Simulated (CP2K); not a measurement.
**C2H2ClOSi (SMILES [C]#C[SiH](O)Cl) at MNDOD**

Aim: the vertical electron affinity of C2H2ClOSi at MNDOD, from 2 runs. 

The calculation is run with CP2K 2026.2.

2 further runs of the same task are left out: 1 that didn't finish, 1 set aside as unsound or not needed.

**1. The molecule**

The species is C2H2ClOSi (7 atoms), meant as a doublet with charge 0. SMILES: `[C]#C[SiH](O)Cl`. Geometry: relaxed at GFN2-xTB. This is one conformer, not always the lowest.

Bond lengths: C1–C2 1.199 Å, C2–Si3 1.871 Å, Si3–O4 1.615 Å, Si3–Cl5 2.019 Å, Si3–H6 1.450 Å, O4–H7 0.954 Å. Angles: C1–C2–Si3 177.7°, C2–Si3–O4 111.2°, C2–Si3–Cl5 105.8°, O4–Si3–Cl5 111.5°, C2–Si3–H6 111.2°, O4–Si3–H6 102.9°, Cl5–Si3–H6 114.3°, Si3–O4–H7 125.5°.

**2. The energy at MNDOD**

Input file molecule.pdb:

```
HETATM    1 C    MOL A   1       0.569  -2.133   1.531  1.00  0.00           C
HETATM    2 C    MOL A   1       0.338  -1.085   0.996  1.00  0.00           C
HETATM    3 Si   MOL A   1      -0.003   0.519   0.096  1.00  0.00          SI
HETATM    4 O    MOL A   1      -1.080   0.307  -1.089  1.00  0.00           O
HETATM    5 Cl   MOL A   1       1.780   1.135  -0.624  1.00  0.00          CL
HETATM    6 H    MOL A   1      -0.660   1.477   0.963  1.00  0.00           H
HETATM    7 H    MOL A   1      -0.944  -0.219  -1.873  1.00  0.00           H
END
```

Input file calc.inp:

```
&GLOBAL
   PROJECT_NAME calc
   RUN_TYPE ENERGY
   PRINT_LEVEL MEDIUM
&END
&FORCE_EVAL
   METHOD QUICKSTEP
   &DFT
      CHARGE 0
      MULTIPLICITY 2
      LSD T
      ! Quickstep
      &QS
         METHOD MNDOD
         EPS_DEFAULT 1.0E-10
         &SE
            &COULOMB
               CUTOFF [angstrom] 50
               RC_RANGE [angstrom] 0
            &END
            &EXCHANGE
               CUTOFF [angstrom] 50
               RC_RANGE [angstrom] 0
            &END
         &END
      &END
      &POISSON
         PERIODIC NONE
         POISSON_SOLVER ANALYTIC
      &END
      &SCF
         SCF_GUESS ATOMIC
         EPS_SCF 1.0E-07
         MAX_SCF 30
         &OT ON
            MINIMIZER CG
            PRECONDITIONER FULL_SINGLE_INVERSE
         &END
         &OUTER_SCF
            EPS_SCF 1.0E-07
            MAX_SCF 10
         &END
      &END
      &PRINT
         &MOMENTS
            PERIODIC F
            REFERENCE COM
            MAX_MOMENT 1
         &END
         &MO_CUBES
            NLUMO 5
            NHOMO -1
            WRITE_CUBE F
         &END
         &HIRSHFELD OFF
         &END
      &END
   &END
   &SUBSYS
      &CELL
         ABC [angstrom] 10.9 11.6 11.4
         PERIODIC NONE
      &END
      &TOPOLOGY
         COORD_FILE_NAME molecule.pdb
         COORD_FILE_FORMAT PDB
         CONN_FILE_FORMAT OFF
         &CENTER_COORDINATES
         &END
      &END
   &END
&END
```

On the command line:

```sh
OMP_NUM_THREADS=1 cp2k.psmp -i calc.inp -o calc.out
```

Log:

```text
CP2K| version string:                                       CP2K version 2026.2
[...]
 GLOBAL| Method name                                                        CP2K
[...]
 GLOBAL| Run type                                                         ENERGY
[...]
                             - Atoms:                                          7
[...]
                             - Spherical basis functions:                     32
[...]
 Number of electrons:                                                         14
[...]
     1 OT CG       0.80E-01    0.0     0.13781309       -29.6854762184 -2.97E+01
[...]
    26 OT CG       0.67E+00    0.0     0.00000009       -35.0791934307 -5.20E-12
  *** SCF run converged in    26 steps ***
  Core-core repulsion energy [eV]:                           1588.38942683099435
  Core Hamiltonian energy [eV]:                             -1563.24780265457002
  Two-electron integral energy [eV]:                        -1959.39004399531609
  Electronic energy [eV]:                                   -2542.94282465222796
  Total energy [eV]:                                         -954.55339782123372
  Atomic reference energy [eV]:                               955.67238519099431
  Heat of formation [kcal/mol]:                                25.80446380813652
[...]
 SE_DIPOLE| Moment [Debye]          0.07228965       1.06247602       1.39818739
 SE_DIPOLE| Derivative [a.u.]       0.00000000       0.00000000       0.00000000
 *** WARNING in qs_scf_post_se.F:140 :: Printing of MO cube files not ***
 *** implemented for Semi-Empirical method.                           ***
 ENERGY| Total FORCE_EVAL ( QS ) energy [hartree]            -35.079193430702503
[...]
```

Run time: 2.1 s. Hardware: 1 thread of Arm Neoverse N1, shared host; peak memory 0.14 GiB.

**3. The singlet anion, same level**

molecule.pdb is that of step 2.

Input file gas.inp:

```
&GLOBAL
    PROJECT gas
    RUN_TYPE ENERGY
    PRINT_LEVEL MEDIUM
&END GLOBAL

&FORCE_EVAL
    METHOD QS
    &DFT
        CHARGE -1
        MULTIPLICITY 1
        &QS
            METHOD MNDOD
            EPS_DEFAULT 1.0E-10
            &SE
                &COULOMB
                    CUTOFF [angstrom] 50
                    RC_RANGE [angstrom] 0
                &END COULOMB
                &EXCHANGE
                    CUTOFF [angstrom] 50
                    RC_RANGE [angstrom] 0
                &END EXCHANGE
            &END SE
        &END QS
        &POISSON
            PERIODIC NONE
            POISSON_SOLVER ANALYTIC
        &END POISSON
        &SCF
            SCF_GUESS ATOMIC
            EPS_SCF 1.0E-07
            MAX_SCF 150
            ADDED_MOS 8
            &DIAGONALIZATION
                ALGORITHM STANDARD
            &END DIAGONALIZATION
            &MIXING
                METHOD DIRECT_P_MIXING
                ALPHA 0.4
            &END MIXING
        &END SCF
        &PRINT
            &MOMENTS
                PERIODIC F
                REFERENCE COM
                MAX_MOMENT 1
            &END MOMENTS
            &MO ON
                ENERGIES T
                OCCUPATION_NUMBERS T
                NDIGITS 6
                &EACH
                    QS_SCF 0
                &END EACH
                ADD_LAST NUMERIC
            &END MO
            &HIRSHFELD OFF
            &END HIRSHFELD
        &END PRINT
    &END DFT
    &SUBSYS
        &CELL
            ABC [angstrom] 10.9 11.6 11.4
            PERIODIC NONE
        &END CELL
        &TOPOLOGY
            COORD_FILE_NAME molecule.pdb
            COORD_FILE_FORMAT PDB
            CONN_FILE_FORMAT OFF
            &CENTER_COORDINATES
            &END CENTER_COORDINATES
        &END TOPOLOGY
    &END SUBSYS
&END FORCE_EVAL
```

On the command line:

```sh
OMP_NUM_THREADS=1 cp2k.psmp -i gas.inp > gas.out 2>&1
```

Log:

```text
CP2K| version string:                                       CP2K version 2026.2
[...]
 GLOBAL| Method name                                                        CP2K
[...]
 GLOBAL| Run type                                                         ENERGY
[...]
                             - Atoms:                                          7
[...]
                             - Spherical basis functions:                     32
[...]
 Number of electrons:                                                         28
[...]
     1 P_Mix/Diag. 0.40E+00    0.0     0.92299526       -28.9910268561 -2.90E+01
[...]
    18 DIIS/Diag.  0.42E-07    0.0     0.00000007       -35.1720563276 -5.68E-14
  *** SCF run converged in    18 steps ***
  Core-core repulsion energy [eV]:                           1588.38942683099435
  Core Hamiltonian energy [eV]:                             -1605.38824948108868
  Two-electron integral energy [eV]:                        -1880.16300620997049
  Electronic energy [eV]:                                   -2545.46975258607426
  Total energy [eV]:                                         -957.08032575507968
  Atomic reference energy [eV]:                               955.67238519099431
  Heat of formation [kcal/mol]:                               -32.46788329498645
[...]
 SE_DIPOLE| Moment [Debye]          0.01208719      -6.74721390       7.00704296
 SE_DIPOLE| Derivative [a.u.]       0.00000000       0.00000000       0.00000000
 ENERGY| Total FORCE_EVAL ( QS ) energy [hartree]            -35.172056327612360
[...]
```

Wall time 0.42 s (1 thread of Arm Neoverse N1, shared host); peak memory 0.14 GiB.

**4. Summary of results**

At MNDOD:

| quantity | value |
| --- | --- |
| doublet C2H2ClOSi: total energy | -35.07919 Eh |
| doublet C2H2ClOSi: dipole moment | 1.76 D |
| doublet C2H2ClOSi: heat of formation | 25.8 kcal/mol |
| singlet anion: total energy | -35.17206 Eh |
| singlet anion: HOMO energy | -3.51 eV |
| singlet anion: LUMO energy | 5.59 eV |
| singlet anion: HOMO–LUMO gap | 9.10 eV |
| singlet anion: heat of formation | -32.5 kcal/mol |
| vertical electron affinity (to the singlet anion) | 2.527 eV |

What this shows: At fixed nuclei the extra electron is bound by 2.53 eV (58 kcal/mol). A minimal valence basis can't be trusted even for the sign of an electron affinity.
